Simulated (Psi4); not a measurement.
# CH2BrI (SMILES BrCI): B2PLYP/def2-SVP (core potential, density fitting for correlation)

Aim: the energy change on altering one bond length of CH2BrI at B2PLYP/def2-SVP (core potential, density fitting for correlation), from 2 runs. 

Program for the calculation: Psi4 1.11.

6 further runs of the same task are left out: 3 that didn't finish, 3 set aside as unsound or not needed.

## (1) Starting point

CH2BrI: 5 atoms, total charge 0, spin state singlet. As SMILES, `BrCI`. Geometry: relaxed at PBE0-D4/def2-TZVP.

Bond lengths: Br1–C2 1.920 Å, C2–I3 2.126 Å, C2–H4 1.084 Å, C2–H5 1.084 Å. Angles: Br1–C2–I3 114.5°, Br1–C2–H4 108.0°, Br1–C2–H5 108.0°, I3–C2–H4 107.3°, I3–C2–H5 107.3°, H4–C2–H5 111.8°.

## (2) A single-point energy at B2PLYP/def2-SVP (core potential, density fitting for correlation)

File ch2bri.xyz:

```xyz
5
CH2BrI
Br    -1.807600    -0.091200     0.355300
C      0.027600     0.081600    -0.181200
I      1.424400    -0.779400     1.170600
H      0.257900     1.138200    -0.252900
H      0.147500    -0.422800    -1.133000
```

File run.py:

```python
import numpy as np
from ase.calculators.psi4 import Psi4
from ase.io import read

mol = read('ch2bri.xyz')
calc = Psi4(atoms=mol, method='b2plyp', basis='def2-SVP', memory='1600MB', num_threads=1, charge=0, multiplicity=1, label='ch2bri')
calc.psi4.set_options({'puream': True, 'e_convergence': 1e-09, 'd_convergence': 1e-08, 'scf_type': 'pk', 'dft_radial_points': 99, 'dft_spherical_points': 590, 'num_frozen_docc': 14})
mol.calc = calc

print(f'energy: {mol.get_potential_energy():.6f} eV')
```

On the command line:

```
$ python run.py
```

ch2bri.dat:

```text
[...]
    !!!  WARNING: ECP capability is in beta. Please check occupations closely.  !!!
[...]
  Running in c1 symmetry.
[...]
  Nuclear repulsion =  262.313269039870079
[...]
  Multiplicity = 1
[...]
  Nalpha       = 34
  Nbeta        = 34
[...]
    Number of basis functions: 82
[...]
   @RKS iter   1: -2909.61254933663668   -4.45550e+00   1.51914e-02 ADIIS/DIIS
[...]
   @RKS iter  11: -2909.92100341019614   -3.68345e-11   8.88057e-09 DIIS
[...]
    Orbital Energies [Eh]
    ---------------------
    Doubly Occupied:
       1A   -485.803190     2A    -63.586058     3A    -57.226094
       4A    -57.223096     5A    -57.223018     6A    -10.728168
       7A     -9.171023     8A     -7.221111     9A     -6.914886
      10A     -6.902693    11A     -6.902370    12A     -5.178390
      13A     -5.163285    14A     -5.162985    15A     -2.874889
      16A     -2.870881    17A     -2.870585    18A     -2.859731
      19A     -2.859729    20A     -2.080470    21A     -2.075095
      22A     -2.074810    23A     -2.061048    24A     -2.061048
      25A     -0.938745    26A     -0.820347    27A     -0.721961
      28A     -0.554523    29A     -0.482715    30A     -0.444685
      31A     -0.344669    32A     -0.341483    33A     -0.312438
      34A     -0.308947
[...]
  @RKS Final Energy: -2909.92100341019614
   => Energetics <=
    Nuclear Repulsion Energy =            262.3132690398700788
    One-Electron Energy =               -4675.5505552274034926
    Two-Electron Energy =                1560.3447399706653869
    DFT Exchange-Correlation Energy =     -57.0284571933282081
    Empirical Dispersion Energy =           0.0000000000000000
    VV10 Nonlocal Energy =                  0.0000000000000000
    Total Energy =                      -2909.9210034101961355
[...]
 Multipole Moments:
 ------------------------------------------------------------------------------------
     Multipole            Electronic (a.u.)      Nuclear  (a.u.)        Total (a.u.)
 ------------------------------------------------------------------------------------
 L = 1.  Multiply by 2.5417464519 to convert [e a0] to [Debye]
 Dipole X            :         74.1172865          -73.8919150            0.2253715
 Dipole Y            :        -20.2252151           20.4521528            0.2269377
 Dipole Z            :         26.5766438          -27.0074139           -0.4307701
 Magnitude           :                                                    0.5365221
[...]
```

On the terminal:

```text
energy: -79187.377335 eV
```

Wall time 12 s (1 thread of Intel Xeon Platinum 8375C at 2.90GHz (Ice Lake), shared host); peak memory 0.85 GiB.

## (3) The distorted shape at the same level

File ch2bri.inp:

```
memory 1.6 GB

molecule molecule1 {
  Br
  C 1 R2
  I 2 R3 1 A3
  H 2 R4 1 A4 3 D4
  H 2 R5 1 A5 3 D5

  R2 = 1.919805
  R3 = 2.125967
  A3 = 114.45125
  R4 = 2.3843
  A4 = 108.02138
  D4 = -119.42952
  R5 = 1.083844
  A5 = 108.01528
  D5 = 119.42077
  symmetry c1
}

set {
  basis                def2-SVP
  reference            rks
  puream               true
  e_convergence        1e-09
  d_convergence        1e-08
  scf_type             pk
  dft_radial_points    99
  dft_spherical_points 590
  num_frozen_docc      14
}

energy("b2plyp")
print_variables()
```

On the command line:

```
$ psi4 -i ch2bri.inp -o ch2bri.out -n 1
```

ch2bri.out:

```text
[...]
    !!!  WARNING: ECP capability is in beta. Please check occupations closely.  !!!
[...]
  Running in c1 symmetry.
[...]
  Nuclear repulsion =  257.092481386717338
[...]
  Multiplicity = 1
[...]
  Nalpha       = 34
  Nbeta        = 34
[...]
    Number of basis functions: 82
[...]
   @RKS iter   1: -2909.30559509699015   -4.46447e+00   1.56071e-02 DIIS/ADIIS
[...]
   @RKS iter  13: -2909.73287211615661   -7.73070e-12   5.88434e-09 DIIS
[...]
    Orbital Energies [Eh]
    ---------------------
    Doubly Occupied:
       1A   -485.822007     2A    -63.604570     3A    -57.244591
       4A    -57.241716     5A    -57.241463     6A    -10.776421
       7A     -9.189372     8A     -7.235860     9A     -6.933031
      10A     -6.921330    11A     -6.920425    12A     -5.193207
      13A     -5.178183    14A     -5.177415    15A     -2.893084
      16A     -2.889389    17A     -2.888555    18A     -2.878125
      19A     -2.878108    20A     -2.095230    21A     -2.089999
      22A     -2.089328    23A     -2.075632    24A     -2.075621
      25A     -0.940928    26A     -0.825453    27A     -0.705856
      28A     -0.511860    29A     -0.456215    30A     -0.413363
      31A     -0.354760    32A     -0.334352    33A     -0.320105
      34A     -0.282151
[...]
  @RKS Final Energy: -2909.73287211615661
   => Energetics <=
    Nuclear Repulsion Energy =            257.0924813867173384
    One-Electron Energy =               -4664.1776529556518653
    Two-Electron Energy =                1554.2787767549352793
    DFT Exchange-Correlation Energy =     -56.9264773021576929
    Empirical Dispersion Energy =           0.0000000000000000
    VV10 Nonlocal Energy =                  0.0000000000000000
    Total Energy =                      -2909.7328721161566136
[...]
 Multipole Moments:
 ------------------------------------------------------------------------------------
     Multipole            Electronic (a.u.)      Nuclear  (a.u.)        Total (a.u.)
 ------------------------------------------------------------------------------------
 L = 1.  Multiply by 2.5417464519 to convert [e a0] to [Debye]
 Dipole X            :          1.8310390           -1.4007368            0.4303022
 Dipole Y            :        -54.3541445           54.2363690           -0.1177754
 Dipole Z            :         60.8016118          -60.7239810            0.0776308
 Magnitude           :                                                    0.4528329
[...]
```

Wall time 11 s (1 thread of Intel Xeon Platinum 8375C at 2.90GHz (Ice Lake), shared host); peak memory 0.79 GiB.

## (4) Summary of results

At B2PLYP/def2-SVP (core potential, density fitting for correlation), 14 core orbitals frozen:

| quantity | value |
| --- | --- |
| first shape: total energy | -2910.08247 Eh |
| first shape: HOMO energy (SCF part's orbitals) | -8.41 eV |
| first shape: LUMO energy (SCF part's orbitals) | -0.03 eV |
| first shape: HOMO–LUMO gap (SCF part's orbitals) | 8.38 eV |
| distorted shape: total energy | -2909.91238 Eh |
| distorted shape: HOMO energy (SCF part's orbitals) | -7.68 eV |
| distorted shape: LUMO energy (SCF part's orbitals) | -2.67 eV |
| distorted shape: HOMO–LUMO gap (SCF part's orbitals) | 5.01 eV |
| energy change with the C2–H4 bond stretched from 1.084 to 2.384 Å | 4.628 eV |

What this shows: With the C2–H4 bond stretched from 1.084 to 2.384 Å the energy rises by 4.63 eV (447 kJ/mol). The first shape isn't relaxed at this level, so the change isn't measured from a minimum. A restricted reference can't describe the breaking bond well at this length.
